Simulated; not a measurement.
# ZrZn3N2: a trial structure relaxed, part 3 of 3

Where does this trial cell of ZrZn3N2 go when cell and atoms are let free?

DFT PBE, scalar-relativistic, plane waves, PAW. Earlier steps stand in the parts before.

## Step 4: Spin check on a coarse mesh

Contents of input.yaml:

```yaml
crystal:
  lattice:
    - [5.0671855438, 0.0, 0.0]
    - [-2.5335927719, 4.3883114066, 0.0]
    - [0.0, 0.0, 5.2733003092]
  atoms:
    - { symbol: Zr, position: [0.0, 0.0, 0.0], spin: 1.0 }
    - { symbol: Zn, position: [0.5, 0.0, 0.5] }
    - { symbol: Zn, position: [0.0, 0.5, 0.5] }
    - { symbol: Zn, position: [0.5, 0.5, 0.5] }
    - { symbol: "N", position: [0.0, 0.0, 0.377009679] }
    - { symbol: "N", position: [0.0, 0.0, 0.622990321] }
basis:
  ecutwfc: 420
kpoints:
  mp_grid: { grid: [6, 6, 4] }
hamiltonian:
  xc: pbe
scf:
  occupations: { method: gaussian, width: 0.1 }
  lower_state_search: "off"
output:
  forces: true
  stress: true
  eigenvalues: true
  populations: true
magnetization:
  spin_polarized: true
```

Run with:

```
> dft run input.yaml --threads 1 --pin off --max-ram 2560MiB --backend cpu --events-out ev --progress --plain --runs-dir out
```

What it wrote, shortened:

```text
[...]
SCF converged after 17 iterations
Magnetization: 0.0000 μB (29.0000 up, 29.0000 down)
Absolute magnetization: 0.0000 μB (∫|ρ↑−ρ↓|, with the PAW one-centre terms)
Spin contamination: 0.0000 ħ² per cell (⟨S²⟩ above its minimum at these occupations)
[...]
       -0.000000       0.397119       0.000000
        0.000000       0.000000      -0.000558
  P = ⅓ Tr σ = 0.2646 GPa (2.646 kbar)
--- Band table (eV; the first three rows and the last of 42) ---
[...]
--- Löwdin populations: 6 sites ---
  site symbol       q [e]    m [muB]
     0     Zr     11.7905     0.0000
     1     Zn     11.2808     0.0000
     2     Zn     11.2808     0.0000
     3     Zn     11.2808     0.0000
     4      N      5.6063    -0.0000
     5      N      5.6063    -0.0000
  spilling = 0.019904 (of n_electrons = 58.000000)
```

It took 38 s on 1 thread of Intel Xeon at 2.50GHz (Skylake/Cascade Lake), shared host; peak memory 0.49 GiB.

By site:

```csv
atom,Löwdin electrons
Zr1,11.79
Zn2,11.28
Zn3,11.28
Zn4,11.28
N5,5.61
N6,5.61
```

The Löwdin counts miss 1.15 of the 58 electrons, which the atomic orbitals do not span, so they are no charges.

The same cell is solved with trial moments on Zr. The largest site moment that stays is 0.00 μB and the cell's total 0.00 μB. The workflow keeps spin only above 0.25 μB on a site, so the next run goes without spin.

## Step 5: Final relaxation

The end of the coarse run is made exact in the group found at a tolerance of 0.06 Å and reduced to its primitive cell.

Contents of input.yaml:

```yaml
crystal:
  lattice:
    - [5.0671855438, 0.0, 0.0]
    - [-2.5335927719, 4.3883114066, 0.0]
    - [0.0, 0.0, 5.2733003092]
  atoms:
    - { symbol: Zr, position: [0.0, 0.0, 0.0] }
    - { symbol: Zn, position: [0.5, 0.0, 0.5] }
    - { symbol: Zn, position: [0.0, 0.5, 0.5] }
    - { symbol: Zn, position: [0.5, 0.5, 0.5] }
    - { symbol: "N", position: [0.0, 0.0, 0.377009679] }
    - { symbol: "N", position: [0.0, 0.0, 0.622990321] }
basis:
  ecutwfc: 420
kpoints:
  mp_grid: { grid: [12, 12, 8] }
hamiltonian:
  xc: pbe
scf:
  occupations: { method: gaussian, width: 0.1 }
output:
  forces: true
  stress: true
  eigenvalues: true
relax:
  adjacent_minimum: "off"
  f_tol: 0.01
  max_steps: 80
  cell: { stress_tol: 0.05 }
```

Run with:

```
> dft run input.yaml --threads 1 --pin off --max-ram 2560MiB --backend cpu --events-out ev --progress --plain --runs-dir out
```

What it wrote:

```text
Warning: RAYON_NUM_THREADS=1 ignored (pool sized by the plan → 1); use --threads N
[... 10 set-up lines as earlier in the session ...]
Crystal: 6 atoms, lattice volume = 117.259 Å³
Basis set: ecut = 420 eV, 2291 PW (Γ), exchange–correlation on 72×72×72 points (8 copies of the dense FFT grid, shifted against one another)
Bands: 35, of which v1, the nominal top of the filled ones, is band 29 counted from 1 (28 counted from 0)
[... 1 set-up line as earlier in the session ...]
Space group: P6/mmm (ITA 191), of the structure as read, at distance tolerance 4.9e-5 Å
k-points: 95 of 1152
[... 10 set-up lines as earlier in the session ...]
SCF iter   1: F=—  HF=-14906.026842 eV  |F-HF|=—  |Δ(HF+E_count)|=         —  Δρ=9.64e-3  dr2=3.98e-1  ethr=1.77e-3  ⟨swp⟩=5.6  Hψ=14218  notcnv=0
preconditioner: auto → LDOS  [metal: Δε(μ)=0.013 eV  Ē_g=8.505 eV  σ=0.100 eV  W_gap=0.07  n_scr=22 (ndim 8)  ℏωp=24.2 eV  f_vac=0.035  D(μ)=3.25/eV (n_scr^D=20)  β→1.0]
SCF iter   2: F=—  HF=-14905.976836 eV  |F-HF|=—  |Δ(HF+E_count)|=   5.00e-2  Δρ=6.92e-3  dr2=5.89e-2  ethr=6.86e-4  ⟨swp⟩=2.0  Hψ=5982  notcnv=0  defer=62
SCF iter   3: F=—  HF=-14905.970252 eV  |F-HF|=—  |Δ(HF+E_count)|=   6.58e-3  Δρ=4.69e-3  dr2=3.99e-2  ethr=1.02e-4  ⟨swp⟩=2.0  Hψ=6525  notcnv=0  defer=62
SCF iter   4: F=—  HF=-14905.964012 eV  |F-HF|=—  |Δ(HF+E_count)|=   6.24e-3  Δρ=1.85e-3  dr2=7.86e-3  ethr=6.89e-5  ⟨swp⟩=2.5  Hψ=5653  notcnv=0  defer=60
SCF iter   5: F=—  HF=-14905.962832 eV  |F-HF|=—  |Δ(HF+E_count)|=   1.18e-3  Δρ=5.04e-4  dr2=5.54e-4  ethr=1.36e-5  ⟨swp⟩=2.0  Hψ=4930  notcnv=0  defer=60
SCF iter   6: F=—  HF=-14905.962718 eV  |F-HF|=—  |Δ(HF+E_count)|=   1.14e-4  Δρ=1.47e-4  dr2=5.38e-5  ethr=9.55e-7  ⟨swp⟩=2.0  Hψ=5359  notcnv=0  defer=60
SCF iter   7: F=—  HF=-14905.962541 eV  |F-HF|=—  |Δ(HF+E_count)|=   1.77e-4  Δρ=3.61e-5  dr2=1.60e-6  ethr=9.27e-8  ⟨swp⟩=2.0  Hψ=5567  notcnv=0  defer=60
SCF iter   8: F=—  HF=-14905.962542 eV  |F-HF|=—  |Δ(HF+E_count)|=   1.06e-6  Δρ=7.92e-6  dr2=1.08e-7  ethr=2.75e-9  ⟨swp⟩=2.3  Hψ=5670  notcnv=0  defer=60
SCF iter   9: F=-14905.962542 eV  HF=-14905.962542 eV  |F-HF|=3.29e-9  |Δ(HF+E_count)|=   2.57e-8  Δρ=1.98e-6  dr2=8.39e-9  ethr=1.72e-10  ⟨swp⟩=7.3  Hψ=12899  notcnv=0
SCF 1 converged in 9 iterations: F = -14905.962542 eV  dr2 = 8.39e-9
relax step   1: F+E_penalty+E_count = -14905.96254186 eV  Δ(F+E_penalty+E_count) = +0.000e0 eV  max|allowed force component| = 3.183e-4 eV/Å  Δτ_max = 0.0000 Å  P = +0.329 GPa  Ω = 117.259 Å³  (9 SCF iters, dr2 threshold 1.00e-7 eV, accepted)
Crystal: 6 atoms, lattice volume = 117.659 Å³
[... 2 set-up lines as earlier in the session ...]
iter 1 solved again at ethr=3.14e-7 eV; its pass at ethr=3.10e-3 eV (dr2=1.82e-4 eV) is discarded
SCF iter   1: F=—  HF=-14905.962672 eV  |F-HF|=—  |Δ(HF+E_count)|=         —  Δρ=3.41e-4  dr2=1.79e-4  ethr=3.14e-7  ⟨swp⟩=2.1  Hψ=15145  notcnv=0
preconditioner: auto → LDOS  [metal: Δε(μ)=0.011 eV  Ē_g=8.745 eV  σ=0.100 eV  W_gap=0.06  n_scr=22 (ndim 8)  ℏωp=24.2 eV  f_vac=0.032  D(μ)=2.37/eV (n_scr^D=20)  β→1.0]
SCF iter   2: F=—  HF=-14905.962468 eV  |F-HF|=—  |Δ(HF+E_count)|=   2.04e-4  Δρ=3.13e-4  dr2=1.19e-4  ethr=3.08e-7  ⟨swp⟩=2.0  Hψ=5939  notcnv=0
SCF iter   3: F=—  HF=-14905.962441 eV  |F-HF|=—  |Δ(HF+E_count)|=   2.68e-5  Δρ=9.55e-5  dr2=9.89e-6  ethr=2.05e-7  ⟨swp⟩=2.0  Hψ=5593  notcnv=0
SCF iter   4: F=-14905.962438 eV  HF=-14905.962438 eV  |F-HF|=2.56e-7  |Δ(HF+E_count)|=   2.95e-6  Δρ=1.72e-5  dr2=4.13e-7  ethr=1.03e-9  ⟨swp⟩=3.3  Hψ=14350  notcnv=0
SCF 2 converged in 4 iterations: F = -14905.962438 eV  dr2 = 4.13e-7
relax step   2: F+E_penalty+E_count = -14905.96243801 eV  Δ(F+E_penalty+E_count) = +1.038e-4 eV  max|allowed force component| = 1.198e-2 eV/Å  Δτ_max = 0.0005 Å  P = +0.039 GPa  Ω = 117.659 Å³  energy of the carried Pulay correction = -5.631e-4 eV  (4 SCF iters, dr2 threshold 6.00e-7 eV, accepted)
Crystal: 6 atoms, lattice volume = 117.768 Å³
iter 1 solved again at ethr=1.61e-8 eV; its pass at ethr=3.10e-3 eV (dr2=9.36e-6 eV) is discarded
SCF iter   1: F=—  HF=-14905.962495 eV  |F-HF|=—  |Δ(HF+E_count)|=         —  Δρ=7.15e-5  dr2=1.01e-5  ethr=1.61e-8  ⟨swp⟩=2.2  Hψ=15211  notcnv=0
preconditioner: auto → LDOS  [metal: Δε(μ)=0.012 eV  Ē_g=8.740 eV  σ=0.100 eV  W_gap=0.07  n_scr=22 (ndim 8)  ℏωp=24.2 eV  f_vac=0.032  D(μ)=2.35/eV (n_scr^D=20)  β→1.0]
SCF iter   2: F=—  HF=-14905.962313 eV  |F-HF|=—  |Δ(HF+E_count)|=   1.82e-4  Δρ=6.24e-5  dr2=5.57e-6  ethr=1.61e-8  ⟨swp⟩=2.0  Hψ=6096  notcnv=0
SCF iter   3: F=—  HF=-14905.962312 eV  |F-HF|=—  |Δ(HF+E_count)|=   8.23e-7  Δρ=3.17e-5  dr2=1.34e-6  ethr=9.61e-9  ⟨swp⟩=2.0  Hψ=5579  notcnv=0
SCF iter   4: F=—  HF=-14905.962312 eV  |F-HF|=—  |Δ(HF+E_count)|=   2.97e-7  Δρ=1.09e-5  dr2=2.59e-7  ethr=2.32e-9  ⟨swp⟩=2.0  Hψ=5048  notcnv=0
SCF iter   5: F=—  HF=-14905.962312 eV  |F-HF|=—  |Δ(HF+E_count)|=   2.67e-8  Δρ=3.55e-6  dr2=1.79e-8  ethr=4.46e-10  ⟨swp⟩=2.0  Hψ=5277  notcnv=0
SCF iter   6: F=-14905.962312 eV  HF=-14905.962312 eV  |F-HF|=1.27e-11  |Δ(HF+E_count)|=   2.95e-9  Δρ=7.00e-7  dr2=7.56e-10  ethr=2.78e-11  ⟨swp⟩=4.0  Hψ=11351  notcnv=0
SCF 3 converged in 6 iterations: F = -14905.962312 eV  dr2 = 7.56e-10
relax step   3: F+E_penalty+E_count = -14905.96231200 eV  Δ(F+E_penalty+E_count) = +1.260e-4 eV  max|allowed force component| = 2.620e-3 eV/Å  Δτ_max = 0.0001 Å  P = +0.001 GPa  Ω = 117.768 Å³  energy of the carried Pulay correction = -7.335e-4 eV  (6 SCF iters, dr2 threshold 1.61e-8 eV, accepted)
Initial wavefunctions: pseudopotential atomic-orbital guess (no wavefunctions were taken with the density)
iter 1 solved again at ethr=2.52e-7 eV; its pass at ethr=3.10e-3 eV (dr2=1.46e-4 eV) is discarded
SCF iter   1: F=—  HF=-14905.963215 eV  |F-HF|=—  |Δ(HF+E_count)|=         —  Δρ=4.47e-5  dr2=1.62e-7  ethr=2.52e-7  ⟨swp⟩=2.9  Hψ=22818  notcnv=0
preconditioner: auto → LDOS  [metal: Δε(μ)=0.011 eV  Ē_g=8.738 eV  σ=0.100 eV  W_gap=0.06  n_scr=22 (ndim 8)  ℏωp=24.2 eV  f_vac=0.032  D(μ)=2.36/eV (n_scr^D=20)  β→1.0]
SCF iter   2: F=—  HF=-14905.963064 eV  |F-HF|=—  |Δ(HF+E_count)|=   1.52e-4  Δρ=2.04e-5  dr2=4.30e-7  ethr=2.80e-10  ⟨swp⟩=3.0  Hψ=7861  notcnv=0
SCF iter   3: F=—  HF=-14905.963063 eV  |F-HF|=—  |Δ(HF+E_count)|=   7.61e-8  Δρ=1.09e-5  dr2=9.76e-8  ethr=2.80e-10  ⟨swp⟩=2.0  Hψ=5711  notcnv=0
SCF iter   4: F=—  HF=-14905.963063 eV  |F-HF|=—  |Δ(HF+E_count)|=   3.08e-8  Δρ=2.69e-6  dr2=1.01e-8  ethr=1.68e-10  ⟨swp⟩=2.0  Hψ=5191  notcnv=0
SCF iter   5: F=—  HF=-14905.963063 eV  |F-HF|=—  |Δ(HF+E_count)|=  4.40e-10  Δρ=9.52e-7  dr2=6.69e-10  ethr=1.74e-11  ⟨swp⟩=2.0  Hψ=5567  notcnv=0
SCF iter   6: F=-14905.963063 eV  HF=-14905.963063 eV  |F-HF|=2.91e-11  |Δ(HF+E_count)|=  1.62e-10  Δρ=2.25e-7  dr2=2.90e-11  ethr=1.00e-12  ⟨swp⟩=3.1  Hψ=14480  notcnv=0
SCF 4 converged in 6 iterations: F = -14905.963063 eV  dr2 = 2.90e-11
relax step   4: F+E_penalty+E_count = -14905.96306342 eV  Δ(F+E_penalty+E_count) = -7.514e-4 eV  max|allowed force component| = 2.574e-3 eV/Å  Δτ_max = 0.0000 Å  P = +0.009 GPa  Ω = 117.768 Å³  stress off target by 3.52e-2 GPa  SCF on the basis re-selected at this cell (its energy is not comparable with the rows above)  (6 SCF iters)
basis re-selected at this cell: Δ(F+E_penalty+E_count) = -7.514e-4 eV, ΔP = +0.007 GPa vs the last step (what re-selecting the basis moved, of the pressure what is left beyond the Pulay correction that the steps carried, after the strain that the cell walked since its last selection, with what the two solves' SCF thresholds leave and, on support functions, any second-order correction that the steps lacked; it is no measure of the basis error at this ecutwfc). This SCF's stress stands 3.52e-2 GPa from its target on what of the cell is left free (relax.cell.stress_tol is 5.00e-2 GPa) and its largest allowed force component is 2.57e-3 eV/Å (relax.f_tol is 1.00e-2 eV/Å): within both
SCF converged after 6 iterations
Free energy (F): -14905.963063 eV
Harris-Foulkes:  -14905.963063 eV  (|F-HF|=2.91e-11)
Internal energy: -14905.951281 eV  (E = F + TS)
E sigma→0 (E₀):  -14905.957172 eV
Entropy (-TS):   -0.011783 eV (-1.964 meV/atom)
Fermi energy:    7.397490 eV
--- Per-component energies (eV) ---
  E_band       = -191.029614
  E_kinetic    = 981.457743
  E_local      = -7898.355578  (includes V_loc(G=0)·N_el)
  E_nonlocal   = 2009.118655
  E_hartree    = 3255.718838
  E_xc         = -688.824797
  E_vxc        = -493.129014  (∫ρ·V_xc dr)
  E_paw        = -8687.254962  (= ΣΔE_a)
  E_vpaw       = -1301.558658  (= ΣTr[D̂ρ^β])
  E_aug_tail   = -0.000889  (compensation charges beyond the density's cutoff)
  E_ewald      = -3877.810289
  E_smearing   = -0.011783  (= −TS)
  E_closure    = -0.000000  (closes the sum)
  Σ components = -14905.963063   (vs F -14905.963063, Δ=0.00e0)
--- Forces (eV/Å), atoms counted from 1 ---
  atom   1  Zr    -0.00000000     0.00000000     0.00000000
  atom   2  Zn    -0.00000000     0.00000000     0.00000000
  atom   3  Zn     0.00000000     0.00000000     0.00000000
  atom   4  Zn     0.00000000     0.00000000     0.00000000
  atom   5  N      0.00000000     0.00000000     0.00257416
  atom   6  N     -0.00000000    -0.00000000    -0.00257416
  max |Σ_I F_I| component: 4.34e-19 eV/Å
--- Stress (GPa, compression-positive) ---
        0.030700      -0.000000       0.000000
       -0.000000       0.030700      -0.000000
        0.000000      -0.000000      -0.035187
  P = ⅓ Tr σ = 0.0087 GPa (0.087 kbar)
--- Band table (eV; the first three rows and the last of 95) ---
  k-point 0: bands = ["-42.5968", "-20.7137", "-20.7137", "-20.7061", "-13.4480", "-2.6734", "-1.3164", "-0.7814", "-0.6702", "-0.6702", "-0.4143", "-0.2297", "-0.2297", "-0.1402", "0.2063", "0.2063", "0.2755", "0.3952", "0.3952", "0.4091", "0.4091", "0.5811", "0.5811", "0.7594", "1.5392", "5.5208", "5.5208", "6.3434", "7.0002", "7.0002", "7.3293", "7.7325", "9.6834", "9.6834", "11.9778"]
  k-point 1: bands = ["-42.5968", "-20.7136", "-20.7136", "-20.7114", "-13.4107", "-3.1556", "-1.2837", "-0.6701", "-0.6701", "-0.4152", "-0.3166", "-0.2277", "-0.2277", "-0.1358", "0.2069", "0.2069", "0.2754", "0.3951", "0.3951", "0.4104", "0.4104", "0.5333", "0.5333", "0.7594", "1.6675", "5.7106", "5.7106", "6.3600", "6.4267", "7.0513", "7.0513", "8.7821", "9.5189", "9.5189", "11.5798"]
  k-point 2: bands = ["-42.5967", "-20.7242", "-20.7134", "-20.7134", "-13.3183", "-3.9002", "-1.2681", "-0.6698", "-0.6698", "-0.4172", "-0.2218", "-0.2218", "-0.1380", "0.2083", "0.2083", "0.2753", "0.3848", "0.3936", "0.3936", "0.4134", "0.4134", "0.4254", "0.4254", "0.7594", "2.0956", "5.5430", "6.2289", "6.2289", "6.4011", "7.1978", "7.1978", "9.1301", "9.1301", "10.0703", "10.7654"]
  k-point 94: bands = ["-42.5966", "-20.7411", "-20.7153", "-20.7153", "-13.1469", "-4.6556", "-1.1356", "-1.1356", "-0.4674", "-0.4081", "-0.4081", "-0.1224", "-0.1224", "0.0183", "0.1088", "0.1088", "0.1651", "0.1651", "0.1697", "0.3195", "0.3883", "0.5860", "0.5860", "1.9909", "4.6149", "4.6149", "5.7924", "5.7924", "6.9435", "7.7303", "7.9279", "7.9279", "9.2320", "9.2320", "9.9754"]
--- Relaxed structure (3 steps of the walk, 3 accepted, 1 SCFs on fresh bases) ---
  F+E_penalty+E_count = -14905.96306342 eV   max|allowed force component| = 2.574e-3 eV/Å   (the final SCF, on the basis selected at the relaxed cell)
  cell:  # Å, volume = 117.7683 Å³
    - [5.075222136040109, -1.0633847728131263e-33, 9.803078374371007e-34]
    - [-2.5376110680200545, 4.395271299659856, -4.901539187185503e-34]
    - [1.0547656934375188e-33, 0.0, 5.2794376067456055]
  atoms:
    - { symbol: Zr, position: [-1.0268219211434253e-35, 9.124227086155318e-36, -8.566758551834323e-22] }
    - { symbol: Zn, position: [0.5, -3.619213249205647e-37, 0.5] }
    - { symbol: Zn, position: [-2.7755575615628914e-17, 0.49999999999999994, 0.5] }
    - { symbol: Zn, position: [0.5, 0.49999999999999994, 0.5] }
    - { symbol: N, position: [1.3980207936350604e-35, -4.933559113390872e-36, 0.3770802594175449] }
    - { symbol: N, position: [2.3180334413529486e-35, 2.381061348161617e-36, 0.622919740582455] }
```

Wall time 3 min (1 thread of Intel Xeon at 2.50GHz (Skylake/Cascade Lake), shared host); peak memory 0.62 GiB.

Step by step:

| step | E - E(step 1) (eV/cell) | largest force component (eV/Å) | pressure (GPa) | volume (Å³) |
| --- | --- | --- | --- | --- |
| 1 | 0.0000 | 0.0003 | 0.33 | 117.26 |
| 2 | 0.0001 | 0.0120 | 0.04 | 117.66 |
| 3 | 0.0002 | 0.0026 | 0.00 | 117.77 |
| 4 | -0.0005 | 0.0026 | 0.01 | 117.77 |

Step 1 is the start. Step 4 repeats the geometry before it on a plane-wave basis chosen anew for that cell, so its energy need not be comparable with the rows above.

|  | before | after | change |
| --- | --- | --- | --- |
| a (Å) | 5.067 | 5.075 | +0.2 % |
| b (Å) | 5.067 | 5.075 | +0.2 % |
| c (Å) | 5.273 | 5.279 | +0.1 % |
| volume (Å³/atom) | 19.54 | 19.63 | +0.4 % |
| shortest distance (Å) | 1.297 | 1.298 | +0.1 % |
| space group (0.01 Å) | P6/mmm | P6/mmm | same |

The run keeps the 24 symmetry operations of the start, so it could not have lowered the symmetry.

## Step 6: Changed: chi_scale 0.3, preconditioner none

Contents of input.yaml:

```yaml
crystal:
  lattice:
    - [5.075222136, 0.0, 0.0]
    - [-2.537611068, 4.3952712997, 0.0]
    - [0.0, 0.0, 5.2794376067]
  atoms:
    - { symbol: Zr, position: [0.0, 0.0, 0.0] }
    - { symbol: Zn, position: [0.5, 0.0, 0.5] }
    - { symbol: Zn, position: [0.0, 0.5, 0.5] }
    - { symbol: Zn, position: [0.5, 0.5, 0.5] }
    - { symbol: "N", position: [0.0, 0.0, 0.3770802594] }
    - { symbol: "N", position: [0.0, 0.0, 0.6229197406] }
basis:
  ecutwfc: 420
kpoints:
  mp_grid: { grid: [12, 12, 8] }
hamiltonian:
  xc: pbe
scf:
  occupations: { method: gaussian, width: 0.1 }
  initial_density: { chi_scale: 0.3 }
  mixing: { preconditioner: none }
output:
  forces: true
  eigenvalues: true
  stress: true
```

Run with:

```
> dft run input.yaml --threads 1 --pin off --max-ram 2560MiB --backend cpu --events-out ev --progress --plain --runs-dir out
```

What it wrote, shortened:

```text
Warning: RAYON_NUM_THREADS=1 ignored (pool sized by the plan → 1); use --threads N
[...]
[... 5 set-up lines as earlier in the session ...]
[...]
Crystal: 6 atoms, lattice volume = 117.768 Å³
[...]
  atom   3  Zn     0.00000000     0.00000000     0.00000000
  atom   4  Zn     0.00000000     0.00000000     0.00000000
  atom   5  N      0.00000000     0.00000000     0.00239666
  atom   6  N      0.00000000    -0.00000000    -0.00239666
[...]
--- Stress (GPa, compression-positive) ---
        0.030521       0.000000      -0.000000
       -0.000000       0.030521      -0.000000
       -0.000000      -0.000000      -0.035877
  P = ⅓ Tr σ = 0.0084 GPa (0.084 kbar)
--- Band table (eV; the first three rows and the last of 95) ---
[...]
```

It took 79 s on 1 thread of Intel Xeon at 2.50GHz (Skylake/Cascade Lake), shared host; peak memory 0.58 GiB.

```csv
run,ending,energy change,pressure (GPa),gap (eV),force (eV/Å),cycles,time
step 5,converged,0,0.0,0.00,0.00,-,3 min
variant,converged,0.0 meV/atom,0.0,0.00,0.00,14,79 s
```

The changed start and mixing doesn't alter the result here (within 0.5 meV/atom).

## Step 7: What came out

The summary covers parts 1 to 3. Changes of volume or cell count from the first structure of part 1.

| quantity | value |
| --- | --- |
| symmetry at the end (tolerance 0.05 Å) | space group P6/mmm (No. 191) |
| conventional cell | a = 5.075 Å, b = 5.075 Å, c = 5.279 Å, α = 90.00°, β = 90.00°, γ = 120.00° |
| volume | 19.63 Å³/atom |
| energy over the elements (uncorrected; H, N, O, F and Cl as molecules) | +0.50 eV/atom |
| gap on the mesh | none (metal) |

In words: The space group P6/mmm (No. 191) is kept, and the volume per atom grows by 40.9 % from the first guess. With a positive formation energy it can't be a ground state. No finished test with a distortion of lower symmetry is shown, so the end may be a saddle point. Other magnetic orders were not searched.
